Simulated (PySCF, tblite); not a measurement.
**C₅H₉BSi: geometry, infrared bands and NMR shifts**

Wanted: the infrared bands and NMR shifts of C₅H₉BSi (`C=C(C)BC#C[SiH3]`), by calculation.

Programs: tblite 0.8.0 and PySCF 2.14.0, with density-fitted response routines of our own. Each step states its level of theory. These are calculated values for one molecule in the gas phase, unless marked as measured. Atoms count from 0, in the outputs and in this text.

## (1) Starting geometry

16 atoms, charge 0, multiplicity 1; geometry from: force field or distance geometry start.

Bonds of the start (Å): C0–C1 1.33, C1–C2 1.50, C1–B3 1.58, B3–C4 1.53, C4–C5 1.20, C5–Si6 1.82, C0–H7 1.09, C0–H8 1.09, C2–H9 1.12, C2–H10 1.10, C2–H11 1.10, B3–H12 1.19, Si6–H13 1.47, Si6–H14 1.47, Si6–H15 1.46.

## (2) Optimising the geometry with GFN2-xTB

The job: settings as JSON, then the geometry in Å.

```
{"job": {"kind": "relax", "xc": "GFN2-xTB", "basis": "xTB"}, "charge": 0, "multiplicity": 1}
C     -2.969800    -0.789700     0.429500
C     -1.767100    -0.288000     0.147800
C     -1.559100     1.181300    -0.058500
B     -0.517500    -1.253200     0.118300
C      0.900400    -0.727100    -0.113900
C      2.007000    -0.301500    -0.319000
Si     3.684100     0.345500    -0.614300
H     -3.840900    -0.132600     0.484800
H     -3.124400    -1.851200     0.611000
H     -2.540300     1.706000    -0.217500
H     -1.070200     1.626300     0.822500
H     -0.940500     1.353800    -0.957400
H     -0.667600    -2.417000     0.326100
H      3.616500     1.788500    -0.865700
H      4.516200     0.099100     0.574500
H      4.265600    -0.331100    -1.766500
```

Started as:

```console
$ OMP_NUM_THREADS=1 python probes_run.py task.json out
```

One launch serves the whole session: the jobs run in the order shown.

Standard output:

```text
step      E/eV     max force
  0    -493.83996    2.073
  1    -493.86667    2.867
  2    -493.90871    0.653
  3    -493.91753    0.317
  4    -493.92124    0.131
  5    -493.92299    0.102
  6    -493.92353    0.071
  7    -493.92442    0.067
  8    -493.92499    0.066
  9    -493.92536    0.041
 10    -493.92557    0.042
 11    -493.92580    0.042
 12    -493.92609    0.052
 13    -493.92640    0.046
 14    -493.92664    0.053
 15    -493.92684    0.049
 16    -493.92704    0.042
 17    -493.92724    0.044
 18    -493.92739    0.031
 19    -493.92748    0.025
 20    -493.92756    0.024
 21    -493.92769    0.034
 22    -493.92787    0.046
 23    -493.92808    0.052
 24    -493.92828    0.045
 25    -493.92845    0.034
 26    -493.92861    0.031
 27    -493.92875    0.030
 28    -493.92886    0.026
 29    -493.92894    0.022
 30    -493.92903    0.024
 31    -493.92915    0.032
 32    -493.92931    0.034
 33    -493.92946    0.038
 34    -493.92959    0.037
 35    -493.92973    0.031
 36    -493.92992    0.032
 37    -493.93012    0.035
 38    -493.93031    0.036
 39    -493.93045    0.033
 40    -493.93057    0.025
 41    -493.93068    0.028
 42    -493.93080    0.024
 43    -493.93090    0.030
 44    -493.93101    0.035
 45    -493.93113    0.030
 46    -493.93123    0.026
 47    -493.93133    0.024
 48    -493.93144    0.026
 49    -493.93157    0.031
 50    -493.93173    0.036
 51    -493.93189    0.036
 52    -493.93196    0.020
 53    -493.93205    0.027
 54    -493.93209    0.017
 55    -493.93214    0.013
 56    -493.93216    0.012
 57    -493.93219    0.009
```

Relaxation path: (not every step is listed)

```
step  energy from step 0 (eV)  largest force (eV/Å)
   0                   0.0000                2.0733
   1                  -0.0267                2.8673
   2                  -0.0687                0.6527
   3                  -0.0776                0.3175
   4                  -0.0813                0.1308
   5                  -0.0830                0.1018
   6                  -0.0836                0.0706
   7                  -0.0845                0.0666
   8                  -0.0850                0.0656
  12                  -0.0861                0.0521
  16                  -0.0871                0.0421
  20                  -0.0876                0.0238
  24                  -0.0883                0.0453
  28                  -0.0889                0.0262
  32                  -0.0893                0.0337
  36                  -0.0900                0.0320
  40                  -0.0906                0.0248
  44                  -0.0910                0.0350
  48                  -0.0915                0.0264
  52                  -0.0920                0.0199
  53                  -0.0921                0.0267
  54                  -0.0921                0.0169
  55                  -0.0922                0.0127
  56                  -0.0922                0.0117
  57                  -0.0922                0.0091
```

Distances of close pairs at the start and the end, largest changes first:

```csv
bond,before (Å),after (Å),change (Å)
C2–H9,1.124,1.089,-0.035
B3–C4,1.530,1.502,-0.028
C5–Si6,1.822,1.846,+0.025
C1–B3,1.579,1.557,-0.022
B3–H12,1.192,1.173,-0.019
C2–H11,1.105,1.089,-0.015
C4–C5,1.203,1.216,+0.013
C2–H10,1.101,1.090,-0.012
```

The end geometry stands in the next job.

## (3) Infrared spectrum with GFN2-xTB

The job: settings as JSON, then the geometry in Å.

```
{"job": {"kind": "ir", "xc": "GFN2-xTB", "basis": "xTB"}, "charge": 0, "multiplicity": 1}
C     -2.977258    -0.772955     0.380163
C     -1.739372    -0.310353     0.180122
C     -1.518942     1.158759    -0.054635
B     -0.515828    -1.273362     0.182029
C      0.861631    -0.733965    -0.076542
C      1.973109    -0.288267    -0.288795
Si     3.664828     0.377334    -0.611496
H     -3.844067    -0.127291     0.378772
H     -3.170671    -1.818893     0.550854
H     -2.454873     1.715018    -0.035051
H     -0.852672     1.560954     0.707904
H     -1.035649     1.313220    -1.018752
H     -0.661353    -2.419658     0.381075
H      3.562863     1.817399    -0.869154
H      4.488434     0.128804     0.574991
H      4.212221    -0.317799    -1.779817
```

Standard output:

```text
mode    cm-1     km/mol
  1     -20.0      0.01
  2      35.0      0.26
  3      58.2      0.19
  4     132.0      0.88
  5     143.8      0.09
  6     174.3      1.44
  7     285.7      0.85
  8     298.6      0.01
  9     357.6      1.93
 10     367.6      0.48
 11     465.0      2.40
 12     535.1     86.15
 13     538.4     78.18
 14     620.6      1.71
 15     636.8     16.97
 16     712.8     97.39
 17     782.6    254.77
 18     789.2    459.97
 19     791.0    227.87
 20     810.6     58.24
 21     918.4     24.85
 22     964.6      4.52
 23     970.9     10.78
 24    1032.3     23.07
 25    1038.3      1.68
 26    1156.8    193.96
 27    1267.2     96.14
 28    1399.0      2.41
 29    1417.5      6.20
 30    1478.2      5.26
 31    1488.8      4.61
 32    1644.8     56.06
 33    2219.0      9.84
 34    2234.5    419.33
 35    2240.7    431.03
 36    2252.8    169.60
 37    2617.8    133.05
 38    3004.8     28.27
 39    3016.9     41.20
 40    3020.5     18.61
 41    3063.9     56.48
 42    3112.7     38.54
```

Hardware: 1 thread of Arm Neoverse N1, shared host.

The strongest bands and the atoms that carry them (share of the mass-weighted mode):

| cm⁻¹ | km/mol | atoms |
| --- | --- | --- |
| 783 | 254.8 | H15 50 %, H14 44 % |
| 789 | 460.0 | H13 39 %, H15 39 %, H14 10 % |
| 791 | 227.9 | H13 53 %, H14 38 % |
| 1157 | 194.0 | B3 48 %, H12 13 %, C5 12 % |
| 2234 | 419.3 | H13 75 %, H14 12 % |
| 2241 | 431.0 | H15 51 %, H14 45 % |
| 2253 | 169.6 | H14 40 %, H15 39 %, H13 19 % |
| 2618 | 133.1 | H12 92 % |

## (4) NMR shieldings: PBE0/pcSseg-1

The job, as its differences from that of step 3:

```diff
@@ -1,2 +1,2 @@
-{"job": {"kind": "ir", "xc": "GFN2-xTB", "basis": "xTB"}, "charge": 0, "multiplicity": 1}
+{"job": {"kind": "nmr", "xc": "PBE0", "basis": "pcSseg-1"}, "charge": 0, "multiplicity": 1}
 C     -2.977258    -0.772955     0.380163
```

With the program's defaults for keys left out, this is: GIAO PBE0/pcSseg-1 NMR shielding, non-relativistic, gas phase.

Standard output:

```text
coarse grid: 13720 points
cycle   1  E = -509.6799125417  dE =  5.427e-01  |g| = 4.105e-01  |ddm| = 3.589e+00
cycle   2  E = -509.6660177077  dE =  1.389e-02  |g| = 4.664e-01  |ddm| = 9.541e-01
cycle   3  E = -509.7219664513  dE = -5.595e-02  |g| = 1.550e-01  |ddm| = 5.342e-01
cycle   4  E = -509.7276555035  dE = -5.689e-03  |g| = 4.290e-02  |ddm| = 1.275e-01
cycle   5  E = -509.7281010697  dE = -4.456e-04  |g| = 1.335e-02  |ddm| = 4.547e-02
cycle   6  E = -509.7281426289  dE = -4.156e-05  |g| = 5.126e-03  |ddm| = 1.324e-02
cycle   7  E = -509.7281496468  dE = -7.018e-06  |g| = 7.823e-04  |ddm| = 4.510e-03
final grid: 127528 points
cycle   8  E = -509.7694471591  dE = -3.047e-05  |g| = 6.552e-03  |ddm| = 3.073e-02
cycle   9  E = -509.7694449816  dE =  2.178e-06  |g| = 7.179e-03  |ddm| = 1.221e-02
cycle  10  E = -509.7694587657  dE = -1.378e-05  |g| = 7.182e-04  |ddm| = 6.199e-03
cycle  11  E = -509.7694588722  dE = -1.065e-07  |g| = 4.379e-04  |ddm| = 1.015e-03
cycle  12  E = -509.7694589206  dE = -4.843e-08  |g| = 1.108e-04  |ddm| = 3.638e-04
cycle  13  E = -509.7694589233  dE = -2.688e-09  |g| = 4.957e-05  |ddm| = 1.290e-04
cycle  14  E = -509.7694589239  dE = -6.397e-10  |g| = 1.057e-05  |ddm| = 4.202e-05
converged SCF energy = -509.7694589239

GIAO shielding tensors (ppm)
atom      isotropic    diamagn.    paramagn.     s11        s22        s33       span
  0 C       32.299     251.396    -219.097    -80.286     38.318    138.863    219.149
  1 C       24.631     260.703    -236.072    -95.386    -14.409    183.689    279.076
  2 C      159.194     248.468     -89.273    143.041    153.405    181.137     38.095
  3 B       44.784     196.766    -151.982     -5.459     21.054    118.756    124.215
  4 C       55.705     260.218    -204.513    -56.140    -46.742    269.998    326.137
  5 C       44.436     265.902    -221.466    -25.344     11.020    147.633    172.976
  6 Si     448.489     882.136    -433.647    439.542    444.844    461.082     21.540
  7 H       24.909      29.979      -5.070     21.121     24.901     28.705      7.584
  8 H       25.384      30.048      -4.664     22.074     24.857     29.222      7.149
  9 H       29.922      31.233      -1.311     26.171     29.002     34.593      8.422
 10 H       29.264      32.183      -2.919     25.533     28.798     33.459      7.926
 11 H       29.230      32.079      -2.850     25.433     28.839     33.417      7.984
 12 H       25.646      31.069      -5.424     23.187     25.842     27.908      4.720
 13 H       27.306      29.452      -2.146     23.699     26.134     32.084      8.385
 14 H       27.280      28.419      -1.139     24.142     25.645     32.054      7.912
 15 H       27.279      28.271      -0.991     24.103     25.654     32.081      7.978
```

It took 41 s on 1 thread of Arm Neoverse N1, shared host; peak memory 0.76 GiB.

The references, computed at this level on geometries of the same kind, shield at (ppm): ¹H TMS 31.72, ¹³C TMS 186.9, ²⁹Si TMS 349.2, ¹¹B BF3·OEt2 100.1. Their shielding less the atom's gives the shift. The references are single molecules in the gas phase. Atoms listed in one row are averaged.

```csv
atoms,environment,σ (ppm),δ (ppm),δ scaled to CDCl3
C1,fully substituted alkene carbon,24.6,162.3,156.5
C0,terminal =CH2 carbon,32.3,154.6,149.0
C5,alkyne carbon,44.4,142.5,137.2
C4,alkyne carbon,55.7,131.2,126.2
C2,allylic methyl carbon,159.2,27.7,25.2
H7,hydrogen on a terminal =CH2 carbon,24.91,6.81,6.52
H8,hydrogen on a terminal =CH2 carbon,25.38,6.33,6.08
H12,hydrogen on a boron bonded to 2 C,25.65,6.07,–
"H13, H14, H15",hydrogen on a silicon bonded to C,27.29,4.43,–
"H9, H10, H11",hydrogen on an allylic methyl carbon,29.47,2.25,2.22
B3,"boron bonded to 2 C, H",44.8,55.3,–
Si6,"silicon bonded to C, 3 H",448.5,-99.3,–
```

The scaled column applies a straight-line fit of computed shieldings to shifts measured in CDCl3 (root-mean-square error 0.16 ppm for H, 1.9 ppm for C).

Charges from the same density, by scheme (e):

| atoms | Mulliken | IAO | Hirshfeld | ESP fit |
| --- | --- | --- | --- | --- |
| C0 | -0.05 | -0.24 | -0.06 | -0.54 |
| C1 | -0.56 | -0.09 | -0.05 | 0.27 |
| C2 | -0.17 | -0.42 | -0.12 | -0.52 |
| B3 | 0.42 | 0.08 | 0.14 | 0.18 |
| C4 | -0.13 | -0.10 | -0.09 | -0.11 |
| C5 | -0.37 | -0.30 | -0.13 | -0.23 |
| Si6 | 0.52 | 0.64 | 0.34 | 0.44 |

Mayer bond orders: C0–C1 1.90, C1–C2 1.05, C1–B3 0.97, B3–C4 1.09, C4–C5 2.41, C5–Si6 0.97.

## (5) Outcome

| quantity | value |
| --- | --- |
| strongest single infrared mode (GFN2-xTB) | 789 cm⁻¹, 460 km/mol |
| zero-point energy (GFN2-xTB) | 71.6 kcal/mol |
| ¹³C shifts against TMS (PBE0/pcSseg-1) | 162.3, 154.6, 142.5, 131.2, 27.7 ppm |
| ¹H shifts against TMS (PBE0/pcSseg-1, means over atoms taken as alike) | 6.81, 6.33, 6.07, 4.43, 2.25 ppm |
| ¹¹B shifts against BF3·OEt2 (PBE0/pcSseg-1) | 55.3 ppm |
| ²⁹Si shifts against TMS (PBE0/pcSseg-1) | -99.3 ppm |

**Reading.** Relaxing lowered the energy by 0.092 eV in 57 steps; the close pair that moved most is C2–H9, from 1.124 to 1.089 Å. The lowest mode is slightly imaginary (20i cm⁻¹), a soft motion within the noise of the Hessian, so the minimum is not strictly shown. Unscaled tight-binding wavenumbers are off by several per cent, some by more. Its intensities can rank the bands wrongly. The most deshielded carbon is C1 (fully substituted alkene carbon), at 162.3 ppm: an sp2 carbon of a C=C bond. At PBE0/pcSseg-1: The widest tensor belongs to C4: span 326 ppm, with a paramagnetic part of -205 ppm.
